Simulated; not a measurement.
# Ti2VO6: properties of a relaxed candidate, part 2 of 3

This session takes a relaxed cell of Ti2VO6 and sets out to see whether it has a gap, which orbitals make up the states near it and how charge is shared, tighten the relaxation and test it by its phonons.

DFT PBE, scalar-relativistic, plane waves, PAW. Earlier steps stand in the parts before.

## Step 3: The same system, input altered

input.yaml

```yaml
crystal:
  lattice:
    - [2.8689726016, -4.915707211, 0.0]
    - [2.8689726016, 4.915707211, 0.0]
    - [0.0, 0.0, 6.2790993067]
  atoms:
    - { symbol: Ti, position: [0.0, 0.5, 0.1672066009] }
    - { symbol: Ti, position: [0.5, 0.0, 0.8327933991] }
    - { symbol: V, position: [0.5, 0.5, 0.5] }
    - { symbol: O, position: [0.7897289478, 0.2102710522, 0.0] }
    - { symbol: O, position: [0.7801516664, 0.5699484653, 0.3379808241] }
    - { symbol: O, position: [0.4300515347, 0.2198483336, 0.6620191759] }
    - { symbol: O, position: [0.5699484653, 0.7801516664, 0.6620191759] }
    - { symbol: O, position: [0.2198483336, 0.4300515347, 0.3379808241] }
    - { symbol: O, position: [0.2102710522, 0.7897289478, 0.0] }
basis:
  ecutwfc: "44.1 Ry"
kpoints:
  mp_grid: { grid: [8, 8, 6] }
hamiltonian:
  xc: pbe
scf:
  occupations: { method: gaussian, width: 0.1 }
output:
  forces: true
  eigenvalues: true
  stress: true
total_charge: -1
```

Launch:

```
dft run input.yaml --threads 4 --pin off --max-ram 8192MiB --backend cpu --events-out ev --progress --plain --runs-dir out
```

Log (excerpt; [...] marks lines left out):

```text
Warning: RAYON_NUM_THREADS=4 ignored (pool sized by the plan → 4); use --threads N
[...]
Pseudopotentials: kind: paw
Pseudopotential: Ti, paw, valence charge 12, recommended cutoff 420 eV (normal), Ti.paw
Pseudopotential: V, paw, valence charge 13, recommended cutoff 420 eV (normal), V.paw
Pseudopotential: O, paw, valence charge 6, recommended cutoff 420 eV (normal), O.paw
Functional definition: PBE
[...]
Crystal: 9 atoms, lattice volume = 177.109 Å³
[...]
  atom   5  O      0.25894997    -0.28017014    -0.27947365
  atom   6  O     -0.25894997    -0.28017014     0.27947365
  atom   7  O      0.25894997     0.28017014     0.27947365
  atom   8  O     -0.25894997     0.28017014    -0.27947365
[...]
--- Stress (GPa, compression-positive) ---
        1.788043       0.000000       0.000000
        0.000000       0.805677       0.000000
        0.000000       0.000000       1.417045
  P = ⅓ Tr σ = 1.3369 GPa (13.369 kbar)
--- Band table (eV; the first three rows and the last of 84) ---
[...]
```

Run time: 24 s. Hardware: 4 threads of Arm Neoverse V2, shared host; peak memory 1.2 GiB.

## Step 4: A look at that input

The run converged and reported no error. Convergence says nothing about whether the input makes sense.

Look at the input: total_charge is -1. With this charge the calculation describes a differently charged system.

To undo it: delete total_charge (the default then holds).

```tsv
run	ending	energy change	pressure (GPa)	gap (eV)	abs. moment (μB)	force (eV/Å)	cycles	time
step 2	converged	-	0.0	0.00	1.19	0.00	-	2.4 min
altered	converged	not comparable	1.3	0.00	0.00	0.47	12	24 s
```

A change of charge puts the total energy on another scale; the pressure goes from 0.0 to 1.3 GPa, the absolute moment goes from 1.19 to 0.00 μB and the largest force goes from 0.00 to 0.47 eV/Å. The spin polarisation and cutoff changed too.

## Step 5: Tight relaxation for the response runs, on the response runs' mesh and smearing

input.yaml

```yaml
crystal:
  lattice:
    - [2.8689726016, -4.915707211, 0.0]
    - [2.8689726016, 4.915707211, 0.0]
    - [0.0, 0.0, 6.2790993067]
  atoms:
    - { symbol: Ti, position: [0.0, 0.5, 0.1672066009] }
    - { symbol: Ti, position: [0.5, 0.0, 0.8327933991] }
    - { symbol: V, position: [0.5, 0.5, 0.5], spin: 0.6 }
    - { symbol: O, position: [0.7897289478, 0.2102710522, 0.0] }
    - { symbol: O, position: [0.7801516664, 0.5699484653, 0.3379808241] }
    - { symbol: O, position: [0.4300515347, 0.2198483336, 0.6620191759] }
    - { symbol: O, position: [0.5699484653, 0.7801516664, 0.6620191759] }
    - { symbol: O, position: [0.2198483336, 0.4300515347, 0.3379808241] }
    - { symbol: O, position: [0.2102710522, 0.7897289478, 0.0] }
basis:
  ecutwfc: 420
kpoints:
  mp_grid: { grid: [8, 8, 6] }
hamiltonian:
  xc: pbe
scf:
  occupations: { method: gaussian, width: 0.2 }
output:
  forces: true
  stress: true
  eigenvalues: true
  populations: true
magnetization:
  spin_polarized: true
relax:
  adjacent_minimum: "off"
  f_tol: 0.001
  max_steps: 60
  cell: { stress_tol: 0.01 }
```

Launch:

```
dft run input.yaml --threads 4 --pin off --max-ram 8192MiB --backend cpu --events-out ev --progress --plain --runs-dir out
```

Log:

```text
Warning: RAYON_NUM_THREADS=4 ignored (pool sized by the plan → 4); use --threads N
[... 10 set-up lines as earlier in the session ...]
Crystal: 9 atoms, lattice volume = 177.109 Å³
Basis set: ecut = 420 eV, 3489 PW (Γ), exchange–correlation on 80×80×90 points (8 copies of the dense FFT grid, shifted against one another)
Bands: 46, of which v1, the nominal top of the filled ones, is band 37 counted from 1 (36 counted from 0)
[... 2 set-up lines as earlier in the session ...]
Magnetic group: BNS 21.38 (UNI 136), of the structure as read, at distance tolerance 5.6e-5 Å
k-points: 84 of 384 (time reversal used)
[... 7 set-up lines as earlier in the session ...]
Initial density: superposition of atomic densities (chi_scale 0.1, normalization cell, long waves kept (reshape's long-wave potential 0.02 eV rms))
Starting moments: Σ|m| = 0.6 μB on 1 of 9 sites
[... 2 set-up lines as earlier in the session ...]
SCF iter   1: F=—  HF=-11328.882027 eV  |F-HF|=—  |Δ(HF+E_count)|=         —  Δρ=2.96e-2 (↑2.96e-2 ↓2.62e-2)  dr2=8.34e0  dr2_m=4.37e-2  M=0.626 μB ∫|m|=0.751 μB  β_m=0.30  ethr=3.10e-3  ⟨swp⟩=4.2  Hψ=26113  notcnv=0
Mixer restart at iter 1: flushing history
preconditioner: auto → none  [metal: Δε(μ)=0.004 eV  Ē_g=9.797 eV  σ=0.200 eV  W_gap=0.01  n_scr=28 (ndim 8)  ℏωp=19.5 eV  f_vac=0.203  D(μ)=5.07/eV (n_scr^D=28)  sad-step TF]
SCF iter   2: F=—  HF=-11327.113484 eV  |F-HF|=—  |Δ(HF+E_count)|=    1.77e0  Δρ=1.99e-2 (↑1.99e-2 ↓1.79e-2)  dr2=3.92e0  dr2_m=2.50e-2  M=0.782 μB ∫|m|=0.849 μB  β_m=0.50  ethr=3.10e-3  ⟨swp⟩=3.0  Hψ=14251  notcnv=0  defer=228
SCF iter   3: F=—  HF=-11326.817223 eV  |F-HF|=—  |Δ(HF+E_count)|=   2.96e-1  Δρ=1.76e-2 (↑1.76e-2 ↓1.23e-2)  dr2=2.27e0  dr2_m=1.90e-2  M=0.851 μB ∫|m|=0.994 μB  β_m=0.46  ethr=3.10e-3  ⟨swp⟩=3.2  Hψ=22177  notcnv=0  defer=233
SCF iter   4: F=—  HF=-11326.495228 eV  |F-HF|=—  |Δ(HF+E_count)|=   3.22e-1  Δρ=1.06e-2 (↑1.06e-2 ↓6.66e-3)  dr2=6.38e-1  dr2_m=2.78e-2  M=0.973 μB ∫|m|=1.030 μB  β_m=0.42  ethr=3.10e-3  ⟨swp⟩=2.6  Hψ=14089  notcnv=0  defer=254
SCF iter   5: F=—  HF=-11326.472858 eV  |F-HF|=—  |Δ(HF+E_count)|=   2.24e-2  Δρ=6.11e-3 (↑6.11e-3 ↓3.22e-3)  dr2=1.29e-1  dr2_m=9.62e-3  M=0.977 μB ∫|m|=1.069 μB  β_m=0.38  ethr=8.74e-4  ⟨swp⟩=2.0  Hψ=11924  notcnv=0  defer=257
SCF iter   6: F=—  HF=-11326.509447 eV  |F-HF|=—  |Δ(HF+E_count)|=         —  Δρ=3.60e-3 (↑3.60e-3 ↓1.96e-3)  dr2=2.22e-2  dr2_m=1.10e-2  M=0.997 μB ∫|m|=1.133 μB  β_m=0.38  ethr=1.77e-4  ⟨swp⟩=2.0  Hψ=12087  notcnv=0  defer=257
Mixer restart at iter 6: flushing history
SCF iter   7: F=—  HF=-11326.514942 eV  |F-HF|=—  |Δ(HF+E_count)|=   5.49e-3  Δρ=1.87e-3 (↑1.87e-3 ↓1.83e-3)  dr2=2.68e-2  dr2_m=1.43e-3  M=0.994 μB ∫|m|=1.146 μB  β_m=0.33  ethr=3.04e-5  ⟨swp⟩=2.2  Hψ=12758  notcnv=0  defer=250
SCF iter   8: F=—  HF=-11326.511056 eV  |F-HF|=—  |Δ(HF+E_count)|=   3.89e-3  Δρ=1.67e-3 (↑1.67e-3 ↓1.19e-3)  dr2=3.30e-3  dr2_m=2.94e-3  M=0.997 μB ∫|m|=1.148 μB  β_m=0.40  ethr=3.04e-5  ⟨swp⟩=1.9  Hψ=11069  notcnv=0  defer=243
SCF iter   9: F=—  HF=-11326.511733 eV  |F-HF|=—  |Δ(HF+E_count)|=   6.77e-4  Δρ=1.08e-3 (↑1.08e-3 ↓4.70e-4)  dr2=2.18e-3  dr2_m=7.24e-4  M=0.997 μB ∫|m|=1.159 μB  β_m=0.30  ethr=4.53e-6  ⟨swp⟩=2.0  Hψ=10509  notcnv=0  defer=242
SCF iter  10: F=—  HF=-11326.511858 eV  |F-HF|=—  |Δ(HF+E_count)|=   1.25e-4  Δρ=2.75e-4 (↑2.75e-4 ↓1.45e-4)  dr2=8.99e-5  dr2_m=6.04e-5  M=0.998 μB ∫|m|=1.167 μB  β_m=0.58  ethr=2.99e-6  ⟨swp⟩=2.0  Hψ=10923  notcnv=0  defer=242
SCF iter  11: F=—  HF=-11326.511859 eV  |F-HF|=—  |Δ(HF+E_count)|=   9.60e-7  Δρ=8.29e-5 (↑4.26e-5 ↓8.29e-5)  dr2=1.47e-5  dr2_m=4.05e-6  M=0.998 μB ∫|m|=1.171 μB  β_m=0.63  ethr=1.23e-7  ⟨swp⟩=2.1  Hψ=13461  notcnv=0  defer=242
SCF iter  12: F=—  HF=-11326.511866 eV  |F-HF|=—  |Δ(HF+E_count)|=   6.91e-6  Δρ=8.44e-5 (↑8.44e-5 ↓5.14e-5)  dr2=3.30e-5  dr2_m=9.07e-7  M=0.998 μB ∫|m|=1.172 μB  β_m=0.46  ethr=2.02e-8  ⟨swp⟩=2.0  Hψ=12223  notcnv=0  defer=242
SCF iter  13: F=—  HF=-11326.511860 eV  |F-HF|=—  |Δ(HF+E_count)|=   5.92e-6  Δρ=1.56e-5 (↑1.56e-5 ↓1.08e-5)  dr2=1.11e-7  dr2_m=2.27e-7  M=0.998 μB ∫|m|=1.173 μB  β_m=0.59  ethr=2.02e-8  ⟨swp⟩=2.0  Hψ=11540  notcnv=0  defer=242
SCF iter  14: F=—  HF=-11326.511860 eV  |F-HF|=—  |Δ(HF+E_count)|=   9.01e-8  Δρ=3.68e-6 (↑3.68e-6 ↓3.11e-6)  dr2=1.54e-8  dr2_m=1.29e-8  M=0.998 μB ∫|m|=1.173 μB  β_m=0.62  ethr=1.52e-10  ⟨swp⟩=2.3  Hψ=13268  notcnv=0  defer=242
SCF iter  15: F=-11326.511860 eV  HF=-11326.511860 eV  |F-HF|=2.49e-10  |Δ(HF+E_count)|=   3.98e-9  Δρ=1.06e-6 (↑1.06e-6 ↓8.21e-7)  dr2=1.04e-9  dr2_m=1.01e-9  M=0.998 μB ∫|m|=1.173 μB  ethr=2.11e-11  ⟨swp⟩=7.7  Hψ=27447  notcnv=0
SCF 1 converged in 15 iterations: F = -11326.511860 eV  dr2 = 1.04e-9
relax step   1: F+E_penalty+E_count = -11326.51186038 eV  Δ(F+E_penalty+E_count) = +0.000e0 eV  max|allowed force component| = 1.834e-2 eV/Å  Δτ_max = 0.0000 Å  P = +0.025 GPa  Ω = 177.109 Å³  (15 SCF iters, dr2 threshold 1.00e-7 eV, accepted)
[... 15 lines left out ...]
relax step   2: F+E_penalty+E_count = -11326.51192616 eV  Δ(F+E_penalty+E_count) = -6.578e-5 eV  max|allowed force component| = 1.095e-2 eV/Å  Δτ_max = 0.0009 Å  P = +0.012 GPa  Ω = 177.103 Å³  energy of the carried Pulay correction = +1.283e-5 eV  (8 SCF iters, dr2 threshold 2.10e-8 eV, accepted)
[... 13 lines left out ...]
relax step   3: F+E_penalty+E_count = -11326.51205095 eV  Δ(F+E_penalty+E_count) = -1.248e-4 eV  max|allowed force component| = 2.186e-3 eV/Å  Δτ_max = 0.0017 Å  P = +0.006 GPa  Ω = 177.067 Å³  energy of the carried Pulay correction = +1.027e-4 eV  (9 SCF iters, dr2 threshold 7.50e-9 eV, accepted)
[... 12 lines left out ...]
relax step   4: F+E_penalty+E_count = -11326.51200717 eV  Δ(F+E_penalty+E_count) = +4.378e-5 eV  max|allowed force component| = 9.571e-4 eV/Å  Δτ_max = 0.0002 Å  P = -0.004 GPa  Ω = 177.085 Å³  energy of the carried Pulay correction = +5.851e-5 eV  (9 SCF iters, dr2 threshold 2.99e-10 eV, accepted)
[... 11 lines left out ...]
relax step   5: F+E_penalty+E_count = -11326.51197012 eV  Δ(F+E_penalty+E_count) = +3.705e-5 eV  max|allowed force component| = 9.592e-4 eV/Å  Δτ_max = 0.0000 Å  P = -0.004 GPa  Ω = 177.085 Å³  stress off target by 8.52e-3 GPa  SCF on the basis re-selected at this cell (its energy is not comparable with the rows above)  (6 SCF iters)
basis re-selected at this cell: Δ(F+E_penalty+E_count) = +3.705e-5 eV, ΔP = -0.001 GPa vs the last step (what re-selecting the basis moved, of the pressure what is left beyond the Pulay correction that the steps carried, after the strain that the cell walked since its last selection, with what the two solves' SCF thresholds leave and, on support functions, any second-order correction that the steps lacked; it is no measure of the basis error at this ecutwfc). This SCF's stress stands 8.52e-3 GPa from its target on what of the cell is left free (relax.cell.stress_tol is 1.00e-2 GPa) and its largest allowed force component is 9.59e-4 eV/Å (relax.f_tol is 1.00e-3 eV/Å): within both
SCF converged after 6 iterations
Magnetization: 0.9978 μB (36.9989 up, 36.0011 down)
Absolute magnetization: 1.1735 μB (∫|ρ↑−ρ↓|, with the PAW one-centre terms)
Spin contamination: 0.0090 ħ² per cell (⟨S²⟩ above its minimum at these occupations)
Per-site moments (μB) at R_I (Å): [(0.09534818485432586, 0.7507785512305447), (0.09534818485432588, 0.7507785512305442), (0.5491293637097283, 0.7279310922710321), (-0.005269363077573036, 0.7507785512305442), (-0.016178529450234642, 0.7279310922710321), (-0.016178529450234697, 0.7279310922710325), (-0.016178529450234694, 0.7279310922710323), (-0.01617852945023466, 0.7279310922710324), (-0.005269363077573028, 0.7507785512305443)]
Free energy (F): -11326.511970 eV
Harris-Foulkes:  -11326.511970 eV  (|F-HF|=3.64e-12)
Internal energy: -11326.438164 eV  (E = F + TS)
E sigma→0 (E₀):  -11326.475067 eV
Entropy (-TS):   -0.073806 eV (-8.201 meV/atom)
Fermi energy:    3.885048 eV
--- Per-component energies (eV) ---
  E_band       = -1141.184352
  E_kinetic    = 1926.418071
  E_local      = -8641.463298  (includes V_loc(G=0)·N_el)
  E_nonlocal   = 247.124322
  E_hartree    = 3520.865896
  E_xc         = -765.525558
  E_vxc        = -970.029540  (∫ρ·V_xc dr)
  E_paw        = -4150.989164  (= ΣΔE_a)
  E_vpaw       = -744.980784  (= ΣTr[D̂ρ^β])
  E_aug_tail   = 0.015047  (compensation charges beyond the density's cutoff)
  E_ewald      = -3462.883481
  E_smearing   = -0.073806  (= −TS)
  E_closure    = -0.000000  (closes the sum)
  Σ components = -11326.511970   (vs F -11326.511970, Δ=0.00e0)
--- Forces (eV/Å), atoms counted from 1 ---
  atom   1  Ti    -0.00000000     0.00000000     0.00095920
  atom   2  Ti    -0.00000000     0.00000000    -0.00095920
  atom   3  V      0.00000000     0.00000000     0.00000000
  atom   4  O      0.00000000     0.00015672     0.00000000
  atom   5  O     -0.00023582     0.00011725     0.00018503
  atom   6  O      0.00023582     0.00011725    -0.00018503
  atom   7  O     -0.00023582    -0.00011725    -0.00018503
  atom   8  O      0.00023582    -0.00011725     0.00018503
  atom   9  O      0.00000000    -0.00015672     0.00000000
  max |Σ_I F_I| component: 3.47e-18 eV/Å
--- Stress (GPa, compression-positive) ---
       -0.002837       0.000000       0.000000
        0.000000      -0.008516       0.000000
        0.000000       0.000000      -0.001957
  P = ⅓ Tr σ = -0.0044 GPa (-0.044 kbar)
--- Band table (eV; the first three rows and the last of 168) ---
  k-point 0 ↑: bands = ["-62.4849", "-54.4627", "-54.4574", "-36.4013", "-36.3940", "-36.3932", "-30.8887", "-30.8619", "-30.8436", "-30.8383", "-30.8012", "-30.7662", "-15.4150", "-14.9839", "-14.8483", "-14.8401", "-14.7576", "-14.5263", "-2.4712", "-2.4629", "-2.3513", "-2.2798", "-1.9516", "-1.8904", "-1.8506", "-1.8294", "-1.5127", "-0.7399", "-0.6435", "-0.3473", "-0.2751", "-0.2523", "-0.0760", "0.4015", "0.4876", "0.6045", "3.4120", "4.0569", "4.5165", "4.9489", "4.9959", "5.2407", "5.4328", "5.8485", "6.2492", "6.4649"]
[... 3 lines left out ...]
--- Relaxed structure (4 steps of the walk, 4 accepted, 1 SCFs on fresh bases) ---
  F+E_penalty+E_count = -11326.51197012 eV   max|allowed force component| = 9.592e-4 eV/Å   (the final SCF, on the basis selected at the relaxed cell)
  cell:  # Å, volume = 177.0852 Å³
    - [2.868990525407428, -4.913361176033749, 0.0]
    - [2.868990525407428, 4.913361176033749, 0.0]
    - [0.0, 0.0, 6.281225323823145]
  atoms:
    - { symbol: Ti, position: [0.0, 0.5, 0.16715488806007184] }
    - { symbol: Ti, position: [0.5, 0.0, 0.8328451119399284] }
    - { symbol: V, position: [0.5, 0.5, 0.5] }
    - { symbol: O, position: [0.7897406983127824, 0.21025930168721768, 0.0] }
    - { symbol: O, position: [0.7802061236622972, 0.5703186640603708, 0.33769861540332924] }
    - { symbol: O, position: [0.4296813359396293, 0.21979387633770273, 0.6623013845966709] }
    - { symbol: O, position: [0.5703186640603708, 0.7802061236622972, 0.6623013845966709] }
    - { symbol: O, position: [0.21979387633770273, 0.4296813359396293, 0.33769861540332924] }
    - { symbol: O, position: [0.21025930168721768, 0.7897406983127824, 0.0] }
--- Löwdin populations: 9 sites ---
  site symbol       q [e]    m [muB]
     0     Ti     10.6514     0.1613
     1     Ti     10.6514     0.1613
     2      V     11.6096     0.7416
     3      O      6.6407    -0.0053
     4      O      6.6364    -0.0194
     5      O      6.6364    -0.0194
     6      O      6.6364    -0.0194
     7      O      6.6364    -0.0194
     8      O      6.6407    -0.0053
  spilling = 0.003574 (of n_electrons = 73.000000)
```

It took 2.9 min on 4 threads of Arm Neoverse V2, shared host; peak memory 1.2 GiB.

Step by step:

```
step  E - E(step 1) (eV/cell)  largest force component (eV/Å)  pressure (GPa)  volume (Å³)
   1                   0.0000                          0.0183            0.03       177.11
   2                  -0.0001                          0.0110            0.01       177.10
   3                  -0.0002                          0.0022            0.01       177.07
   4                  -0.0001                          0.0010            0.00       177.09
   5                  -0.0001                          0.0010            0.00       177.09
```

Step 1 is the start. Step 5 repeats the geometry before it on a plane-wave basis chosen anew for that cell, so its energy need not be comparable with the rows above.

Lengths and angles in the start's conventional setting:

|  | before | after | change |
| --- | --- | --- | --- |
| a (Å) | 5.738 | 5.738 | 0.0 % |
| b (Å) | 9.831 | 9.827 | 0.0 % |
| c (Å) | 6.279 | 6.281 | 0.0 % |
| volume (Å³/atom) | 19.68 | 19.68 | 0.0 % |
| shortest distance (Å) | 1.764 | 1.765 | 0.0 % |
| space group (0.01 Å) | C222 | C222 | same |

The run keeps the 4 symmetry operations of the start, so it could not have lowered the symmetry.

Per atom:

```tsv
atom	moment in the atom's sphere (μB)	Löwdin electrons
Ti1	0.10	10.65
Ti2	0.10	10.65
V3	0.55	11.61
O4	-0.01	6.64
O5	-0.02	6.64
O6	-0.02	6.64
O7	-0.02	6.64
O8	-0.02	6.64
O9	-0.01	6.64
```

The Löwdin counts miss 0.26 of the 73 electrons, which the atomic orbitals do not span, so they are no charges.

## Step 6: The same system, input altered

input.yaml

```yaml
crystal:
  lattice:
    - [2.8689905254, -4.913361176, 0.0]
    - [2.8689905254, 4.913361176, 0.0]
    - [0.0, 0.0, 6.2812253238]
  atoms:
    - { symbol: Ti, position: [0.0, 0.5, 0.1671548881] }
    - { symbol: Ti, position: [0.5, 0.0, 0.8328451119] }
    - { symbol: V, position: [0.5, 0.5, 0.5], spin: 0.6 }
    - { symbol: O, position: [0.7897406983, 0.2102593017, 0.0] }
    - { symbol: O, position: [0.7802061237, 0.5703186641, 0.3376986154] }
    - { symbol: O, position: [0.4296813359, 0.2197938763, 0.6623013846] }
    - { symbol: O, position: [0.5703186641, 0.7802061237, 0.6623013846] }
    - { symbol: O, position: [0.2197938763, 0.4296813359, 0.3376986154] }
    - { symbol: O, position: [0.2102593017, 0.7897406983, 0.0] }
basis:
  ecutwfc: 420
kpoints:
  mp_grid: { grid: [8, 8, 6] }
hamiltonian:
  xc: pbe
scf:
  occupations: { method: gaussian, width: 0.2 }
  max_iter: [1, 2]
output:
  forces: true
  eigenvalues: true
  stress: true
magnetization:
  spin_polarized: true
```

Launch:

```
dft run input.yaml --threads 4 --pin off --max-ram 8192MiB --backend cpu --events-out ev --progress --plain --runs-dir out
```

Log:

```text
Error: YAML parse error: error: line 24 column 13: expected string scalar
  --> <input>:24:13
   |
22 | scf:
23 |   occupations: { method: gaussian, width: 0.2 }
24 |   max_iter: [1, 2]
   |             ^ expected string scalar
25 | output:
26 |   forces: true
   |
```

Run time: 0.02 s. Hardware: 4 threads of Arm Neoverse V2, shared host; peak memory 0.021 GiB.

## Step 7: Why it ended so

The run ended at the input check. The line that matters: «line 24 column 13: expected string scalar»

In the input, scf.max_iter is [1, 2]. The parser can't turn the typed value into what the key holds.

Remedy: delete scf.max_iter (the default then holds).

(Continued in part 3 of 3.)
